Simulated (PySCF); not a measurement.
# C₇H₇N: a tour of settings

Which settings matter for C₇H₇N (`C#CC(=C)CCC#N`)?

The runs use PySCF 2.14.0, with density-fitted response routines of our own; the level of theory stands in each step. All values are computed, except where a source is named. Atoms count from 0, in the outputs and in this text.

## 1. Starting geometry

15 atoms, charge 0, multiplicity 1; geometry from: GFN2-xTB.

Bonds of the start (Å): C0–C1 1.20, C1–C2 1.42, C2–C3 1.33, C2–C4 1.51, C4–C5 1.54, C5–C6 1.44, C6–N7 1.14, C0–H8 1.05, C3–H9 1.08, C3–H10 1.08, C4–H11 1.09, C4–H12 1.09, C5–H13 1.09, C5–H14 1.09.

## 2. Shielding tensors: PBE0/pcSseg-1

What the job is given:

```
{"job": {"kind": "nmr", "xc": "PBE0", "basis": "pcSseg-1"}, "charge": 0, "multiplicity": 1}
C     -2.213328    -1.583438     0.852600
C     -1.615856    -0.592207     0.533493
C     -0.869119     0.556242     0.167606
C     -1.435620     1.572705    -0.476360
C      0.590034     0.520916     0.536596
C      1.311779    -0.578352    -0.262431
C      2.700640    -0.652378     0.107608
N      3.801697    -0.690974     0.412355
H     -2.755367    -2.439021     1.126227
H     -0.869737     2.444432    -0.758412
H     -2.481069     1.565534    -0.733105
H      0.693599     0.310734     1.604821
H      1.049069     1.489476     0.328965
H      1.246678    -0.367865    -1.334325
H      0.842185    -1.547814    -0.070000
```

Level: GIAO PBE0/pcSseg-1 NMR shielding, non-relativistic, gas phase.

On the command line:

```console
> OMP_NUM_THREADS=1 python probes_run.py task.json out
```

This one command runs all jobs of the session in turn.

Log:

```text
coarse grid: 13008 points
cycle   1  E = -325.0524070742  dE =  1.133e+00  |g| = 5.081e-01  |ddm| = 3.797e+00
cycle   2  E = -324.9346373017  dE =  1.178e-01  |g| = 9.050e-01  |ddm| = 1.301e+00
cycle   3  E = -325.1112072534  dE = -1.766e-01  |g| = 1.789e-01  |ddm| = 8.062e-01
cycle   4  E = -325.1184928093  dE = -7.286e-03  |g| = 3.079e-02  |ddm| = 1.554e-01
cycle   5  E = -325.1186610659  dE = -1.683e-04  |g| = 1.568e-02  |ddm| = 3.598e-02
cycle   6  E = -325.1187146070  dE = -5.354e-05  |g| = 5.416e-03  |ddm| = 1.419e-02
cycle   7  E = -325.1187217661  dE = -7.159e-06  |g| = 1.296e-03  |ddm| = 4.705e-03
final grid: 127056 points
cycle   8  E = -325.1677319872  dE = -3.749e-05  |g| = 6.555e-03  |ddm| = 5.185e-02
cycle   9  E = -325.1677325382  dE = -5.510e-07  |g| = 6.544e-03  |ddm| = 1.197e-02
cycle  10  E = -325.1677427958  dE = -1.026e-05  |g| = 1.119e-03  |ddm| = 5.423e-03
cycle  11  E = -325.1677430701  dE = -2.742e-07  |g| = 4.018e-04  |ddm| = 1.165e-03
cycle  12  E = -325.1677431071  dE = -3.706e-08  |g| = 1.106e-04  |ddm| = 3.924e-04
cycle  13  E = -325.1677431101  dE = -2.937e-09  |g| = 3.432e-05  |ddm| = 1.192e-04
cycle  14  E = -325.1677431103  dE = -2.675e-10  |g| = 1.374e-05  |ddm| = 3.795e-05
converged SCF energy = -325.1677431103

GIAO shielding tensors (ppm)
atom      isotropic    diamagn.    paramagn.     s11        s22        s33       span
  0 C       96.707     258.923    -162.216     36.874     47.054    206.194    169.320
  1 C      100.338     252.991    -152.654     -3.511      5.000    299.524    303.035
  2 C       50.673     258.727    -208.054    -65.681     63.189    154.512    220.193
  3 C       52.768     248.922    -196.154    -65.879     72.284    151.900    217.779
  4 C      146.333     247.729    -101.397    131.323    138.388    169.286     37.963
  5 C      168.599     247.695     -79.096    154.021    168.517    183.258     29.237
  6 C       63.308     258.188    -194.880    -54.517    -49.749    294.189    348.706
  7 N      -31.529     339.316    -370.846   -198.201   -196.932    300.545    498.746
  8 H       28.930      33.981      -5.051     24.731     25.237     36.823     12.092
  9 H       25.840      30.223      -4.383     22.018     25.053     30.448      8.430
 10 H       25.777      28.977      -3.199     22.074     24.613     30.646      8.573
 11 H       29.130      29.910      -0.781     25.799     28.577     33.013      7.214
 12 H       29.223      31.645      -2.422     25.120     29.200     33.350      8.230
 13 H       29.680      28.743       0.938     24.999     29.432     34.609      9.610
 14 H       28.859      28.599       0.260     23.348     29.544     33.686     10.339
```

It took 16 s on 1 thread of Intel Xeon 6975P-C, shared host; peak memory 0.75 GiB.

The references, computed at this level on geometries of the same kind, shield at (ppm): ¹H TMS 31.72, ¹³C TMS 186.9, ¹⁵N NH3 267.7. Their shielding less the atom's gives the shift. The references are single molecules in the gas phase, so shifts against H2O, NH3, PH3, H3PO4 or CFCl3 are not on the usual liquid scales and can be off by tens of ppm. Atoms listed in one row are averaged.

```
   atoms                            environment  σ (ppm)  δ (ppm)  δ scaled to CDCl3
      C2        fully substituted alkene carbon     50.7    136.3              131.1
      C3                   terminal =CH2 carbon     52.8    134.2              129.0
      C6                         nitrile carbon     63.3    123.6              118.7
      C0                 terminal alkyne carbon     96.7     90.2               86.1
      C1                          alkyne carbon    100.3     86.6               82.6
      C4                        allylic sp3 CH2    146.3     40.6               37.7
      C5                 sp3 CH2 α to a nitrile    168.6     18.3               16.0
     H10     hydrogen on a terminal =CH2 carbon    25.78     5.94               5.71
      H9     hydrogen on a terminal =CH2 carbon    25.84     5.88               5.65
      H8   hydrogen on a terminal alkyne carbon    28.93     2.79               2.73
H11, H12         hydrogen on an allylic sp3 CH2    29.18     2.54               2.50
H13, H14  hydrogen on an sp3 CH2 α to a nitrile    29.27     2.45               2.41
      N7                       nitrile nitrogen    -31.5    299.3                  –
```

The scaled column applies a straight-line fit of computed shieldings to shifts measured in CDCl3 (root-mean-square error 0.16 ppm for H, 1.9 ppm for C).

The run also stored atomic charges by several schemes (e):

```
atoms  Mulliken    IAO  Hirshfeld  ESP fit
   C0     -0.35  -0.23      -0.10    -0.42
   C1      0.42  -0.03      -0.04     0.04
   C2     -0.49   0.00       0.02     0.03
   C3     -0.01  -0.29      -0.08    -0.47
   C4     -0.11  -0.24      -0.05     0.01
   C5     -0.20  -0.30      -0.04    -0.10
   C6      0.04   0.14       0.09     0.32
   N7     -0.24  -0.25      -0.23    -0.47
```

Mayer bond orders: C0–C1 2.38, C1–C2 0.98, C2–C3 1.96, C2–C4 1.07, C4–C5 1.00, C5–C6 1.03, C6–N7 3.07.

## 3. Ultraviolet spectrum: PBE0/def2-SVPD

Same as in step 2 but for these lines:

```diff
@@ -1,2 +1,2 @@
-{"job": {"kind": "nmr", "xc": "PBE0", "basis": "pcSseg-1"}, "charge": 0, "multiplicity": 1}
+{"job": {"kind": "uv", "xc": "PBE0", "basis": "def2-SVPD", "nstates": 6, "ntriplets": 2}, "charge": 0, "multiplicity": 1}
 C     -2.213328    -1.583438     0.852600
```

With the program's defaults for keys left out, this is: TDDFT PBE0/def2-SVPD, vertical, gas phase, core orbitals frozen in the response.

Log:

```text
coarse grid: 13008 points
cycle   1  E = -324.8695112115  dE =  1.066e+00  |g| = 4.860e-01  |ddm| = 1.259e+01
cycle   2  E = -324.7519459033  dE =  1.176e-01  |g| = 8.854e-01  |ddm| = 2.970e+00
cycle   3  E = -324.9253871243  dE = -1.734e-01  |g| = 1.652e-01  |ddm| = 1.282e+00
cycle   4  E = -324.9318206796  dE = -6.434e-03  |g| = 3.036e-02  |ddm| = 3.447e-01
cycle   5  E = -324.9319932872  dE = -1.726e-04  |g| = 1.527e-02  |ddm| = 9.493e-02
cycle   6  E = -324.9320461299  dE = -5.284e-05  |g| = 5.011e-03  |ddm| = 2.928e-02
cycle   7  E = -324.9320524275  dE = -6.298e-06  |g| = 1.182e-03  |ddm| = 1.205e-02
final grid: 127056 points
cycle   8  E = -324.9802449827  dE = -3.906e-05  |g| = 6.140e-03  |ddm| = 2.054e-01
cycle   9  E = -324.9802458047  dE = -8.219e-07  |g| = 6.051e-03  |ddm| = 3.803e-02
cycle  10  E = -324.9802549620  dE = -9.157e-06  |g| = 9.344e-04  |ddm| = 1.388e-02
cycle  11  E = -324.9802551577  dE = -1.957e-07  |g| = 3.588e-04  |ddm| = 2.177e-03
cycle  12  E = -324.9802551875  dE = -2.977e-08  |g| = 1.108e-04  |ddm| = 8.325e-04
cycle  13  E = -324.9802551905  dE = -3.010e-09  |g| = 3.634e-05  |ddm| = 2.905e-04
cycle  14  E = -324.9802551908  dE = -3.108e-10  |g| = 1.422e-05  |ddm| = 8.235e-05
converged SCF energy = -324.9802551908

Static polarisability (au): isotropic 85.815, principal 59.304 97.134 101.005

Singlet excitations
state   eV       nm        f      main configurations
  1   5.4984    225.5   0.00021   H-1->L 0.97
  2   5.7215    216.7   0.24837   H->L 0.85
  3   6.3837    194.2   0.00067   H->L+2 0.86
  4   6.8257    181.6   0.00013   H->L+1 0.94
  5   7.1805    172.7   0.08907   H-2->L 0.72, H-3->L 0.14
  6   7.3085    169.6   0.00221   H-3->L 0.77, H-2->L 0.17

Triplet excitations (Tamm-Dancoff, eV): 3.4752 5.1264
```

It took 23 s on 1 thread of Intel Xeon 6975P-C, shared host; peak memory 0.83 GiB.

The orbitals next to the gap, with their largest atomic shares:

```
orbital     eV                      atoms
 HOMO−3  -9.48   N7 42 %, C6 31 %, C5 9 %
 HOMO−2  -9.40  N7 36 %, C6 26 %, C5 10 %
 HOMO−1  -8.52   C0 42 %, C1 39 %, C2 5 %
   HOMO  -7.54  C3 26 %, C0 24 %, C2 19 %
   LUMO  -1.29  C3 30 %, C2 22 %, C0 16 %
 LUMO+1   0.37  C6 14 %, C5 13 %, C0 10 %
 LUMO+2   0.59   C0 30 %, C1 24 %, H8 9 %
```

With each of the 6 states as a Gaussian band of 0.4 eV half-width at 1/e, the curve within the window shown has maxima at 217 nm (ε 10,000), 173 nm (ε 3,700) L/(mol cm). Beyond the last state computed it falls off for lack of states. The curve at chosen wavelengths:

| nm | ε (L/mol/cm) |
| --- | --- |
| 163 | 1199 |
| 167 | 2556 |
| 170 | 3413 |
| 174 | 3620 |
| 177 | 3043 |
| 181 | 1875 |
| 185 | 922 |
| 188 | 540 |
| 192 | 505 |
| 195 | 871 |
| 199 | 2013 |
| 203 | 3956 |
| 206 | 5777 |
| 210 | 8152 |
| 213 | 9448 |
| 217 | 10062 |
| 221 | 9330 |
| 224 | 8122 |
| 228 | 6115 |
| 231 | 4620 |
| 235 | 2930 |
| 239 | 1709 |
| 242 | 1086 |
| 246 | 559 |
| 249 | 326 |
| 253 | 151 |

Ground-state properties from the same run:

```
           property  computed
  dipole moment (D)      4.05
polarisability (Å³)     12.72
 HOMO–LUMO gap (eV)      6.25
      −ε(HOMO) (eV)      7.54
```

## 4. NMR shieldings: PBE0/ANO-RCC-VDZP in acetone

Same as in step 3 but for these lines:

```diff
@@ -1,2 +1,2 @@
-{"job": {"kind": "uv", "xc": "PBE0", "basis": "def2-SVPD", "nstates": 6, "ntriplets": 2}, "charge": 0, "multiplicity": 1}
+{"job": {"kind": "nmr", "xc": "PBE0", "basis": "ANO-RCC-VDZP", "solvent": "acetone", "pop": true}, "charge": 0, "multiplicity": 1}
 C     -2.213328    -1.583438     0.852600
```

With the program's defaults for keys left out, this is: GIAO PBE0/ANO-RCC-VDZP NMR shielding, non-relativistic, IEF-PCM acetone.

Log:

```text
coarse grid: 13008 points
cycle   1  E = -325.2586106921  dE =  1.123e+00  |g| = 4.762e-01  |ddm| = 5.536e+00
cycle   2  E = -325.1907041923  dE =  6.791e-02  |g| = 7.469e-01  |ddm| = 1.130e+00
cycle   3  E = -325.3106808677  dE = -1.200e-01  |g| = 1.608e-01  |ddm| = 7.119e-01
cycle   4  E = -325.3167437674  dE = -6.063e-03  |g| = 2.493e-02  |ddm| = 1.569e-01
cycle   5  E = -325.3168684019  dE = -1.246e-04  |g| = 1.032e-02  |ddm| = 2.654e-02
cycle   6  E = -325.3168932493  dE = -2.485e-05  |g| = 2.396e-03  |ddm| = 1.101e-02
cycle   7  E = -325.3168946680  dE = -1.419e-06  |g| = 8.269e-04  |ddm| = 2.978e-03
final grid: 127056 points
cycle   8  E = -325.3090790459  dE = -4.542e-05  |g| = 6.248e-03  |ddm| = 4.731e-02
cycle   9  E = -325.3090807860  dE = -1.740e-06  |g| = 5.881e-03  |ddm| = 1.130e-02
cycle  10  E = -325.3090897433  dE = -8.957e-06  |g| = 9.857e-04  |ddm| = 5.816e-03
cycle  11  E = -325.3090899631  dE = -2.197e-07  |g| = 3.093e-04  |ddm| = 1.055e-03
cycle  12  E = -325.3090899807  dE = -1.765e-08  |g| = 1.310e-04  |ddm| = 3.369e-04
cycle  13  E = -325.3090899843  dE = -3.560e-09  |g| = 3.734e-05  |ddm| = 1.222e-04
cycle  14  E = -325.3090899846  dE = -3.171e-10  |g| = 9.560e-06  |ddm| = 4.134e-05
converged SCF energy = -325.3090899846

GIAO shielding tensors (ppm)
atom      isotropic    diamagn.    paramagn.     s11        s22        s33       span
  0 C      108.742     263.908    -155.166     52.280     63.500    210.445    158.165
  1 C      109.774     251.838    -142.064     11.053     20.061    298.208    287.154
  2 C       58.125     250.774    -192.649    -55.070     69.851    159.594    214.664
  3 C       60.310     248.983    -188.673    -52.848     74.586    159.191    212.039
  4 C      152.100     243.764     -91.665    137.973    144.199    174.128     36.155
  5 C      174.548     246.355     -71.807    158.608    175.104    189.930     31.322
  6 C       67.762     256.913    -189.151    -46.836    -42.548    292.670    339.506
  7 N       12.260     336.936    -324.675   -134.675   -133.794    305.250    439.925
  8 H       27.890      34.167      -6.277     23.140     23.798     36.731     13.590
  9 H       25.576      32.062      -6.486     21.834     24.957     29.938      8.104
 10 H       25.609      30.388      -4.779     21.798     24.762     30.266      8.467
 11 H       29.072      31.236      -2.164     25.499     28.607     33.110      7.611
 12 H       28.962      32.096      -3.133     24.687     29.130     33.070      8.383
 13 H       29.288      30.660      -1.372     24.423     28.972     34.469     10.045
 14 H       28.615      31.087      -2.472     22.913     29.346     33.585     10.672
```

It took 27 s on 1 thread of Intel Xeon 6975P-C, shared host; peak memory 0.83 GiB.

In short: σ C2 58.1, C3 60.3, C6 67.8, C0 108.7, H9 25.58, H10 25.61 ppm.

## 5. Shielding tensors: CAM-B3LYP/pcSseg-1

Same as in step 4 but for these lines:

```diff
@@ -1,2 +1,2 @@
-{"job": {"kind": "nmr", "xc": "PBE0", "basis": "ANO-RCC-VDZP", "solvent": "acetone", "pop": true}, "charge": 0, "multiplicity": 1}
+{"job": {"kind": "nmr", "xc": "CAM-B3LYP", "basis": "pcSseg-1", "pop": true, "scf": {"aux": "def2-universal-jkfit"}}, "charge": 0, "multiplicity": 1}
 C     -2.213328    -1.583438     0.852600
```

With the program's defaults for keys left out, this is: GIAO CAM-B3LYP/pcSseg-1 NMR shielding, non-relativistic, gas phase.

Log:

```text
final grid: 127056 points
cycle   1  E = -325.3141987025  dE =  1.314e+00  |g| = 5.378e-01  |ddm| = 3.804e+00
cycle   2  E = -325.2323008580  dE =  8.190e-02  |g| = 8.657e-01  |ddm| = 1.255e+00
cycle   3  E = -325.3889531026  dE = -1.567e-01  |g| = 8.158e-02  |ddm| = 6.842e-01
cycle   4  E = -325.3903989774  dE = -1.446e-03  |g| = 3.243e-02  |ddm| = 9.276e-02
cycle   5  E = -325.3906363434  dE = -2.374e-04  |g| = 8.496e-03  |ddm| = 3.797e-02
cycle   6  E = -325.3906509129  dE = -1.457e-05  |g| = 3.174e-03  |ddm| = 9.616e-03
cycle   7  E = -325.3906532967  dE = -2.384e-06  |g| = 1.185e-03  |ddm| = 3.083e-03
cycle   8  E = -325.3906536204  dE = -3.237e-07  |g| = 3.713e-04  |ddm| = 1.187e-03
cycle   9  E = -325.3906536545  dE = -3.410e-08  |g| = 1.190e-04  |ddm| = 5.023e-04
cycle  10  E = -325.3906536586  dE = -4.114e-09  |g| = 3.287e-05  |ddm| = 1.312e-04
cycle  11  E = -325.3906536591  dE = -4.766e-10  |g| = 8.837e-06  |ddm| = 6.591e-05
converged SCF energy = -325.3906536591

GIAO shielding tensors (ppm)
atom      isotropic    diamagn.    paramagn.     s11        s22        s33       span
  0 C       94.941     259.011    -164.070     33.029     42.991    208.802    175.773
  1 C       98.415     255.368    -156.953     -9.395      0.103    304.536    313.931
  2 C       45.153     258.892    -213.739    -79.211     60.745    153.924    233.135
  3 C       48.952     248.613    -199.661    -74.125     71.242    149.738    223.863
  4 C      144.147     247.355    -103.208    129.204    135.469    167.768     38.563
  5 C      167.274     247.671     -80.397    152.519    167.675    181.629     29.110
  6 C       59.980     258.400    -198.420    -60.175    -55.185    295.300    355.475
  7 N      -34.406     340.683    -375.089   -202.647   -201.435    300.863    503.511
  8 H       29.088      33.732      -4.644     24.838     25.330     37.096     12.258
  9 H       25.978      30.434      -4.456     22.161     25.164     30.609      8.449
 10 H       25.917      28.886      -2.969     22.228     24.722     30.800      8.572
 11 H       29.254      30.087      -0.832     25.988     28.732     33.043      7.056
 12 H       29.332      31.752      -2.420     25.258     29.340     33.399      8.140
 13 H       29.807      29.107       0.701     25.153     29.577     34.691      9.538
 14 H       28.976      29.082      -0.106     23.470     29.691     33.766     10.296
```

It took 19 s on 1 thread of Intel Xeon 6975P-C, shared host; peak memory 0.91 GiB.

This run: δ C2 139.9, C3 136.1, C6 125.1, C0 90.2, H10 5.86, H9 5.80 ppm.

(Continued in part 2 of 2.)
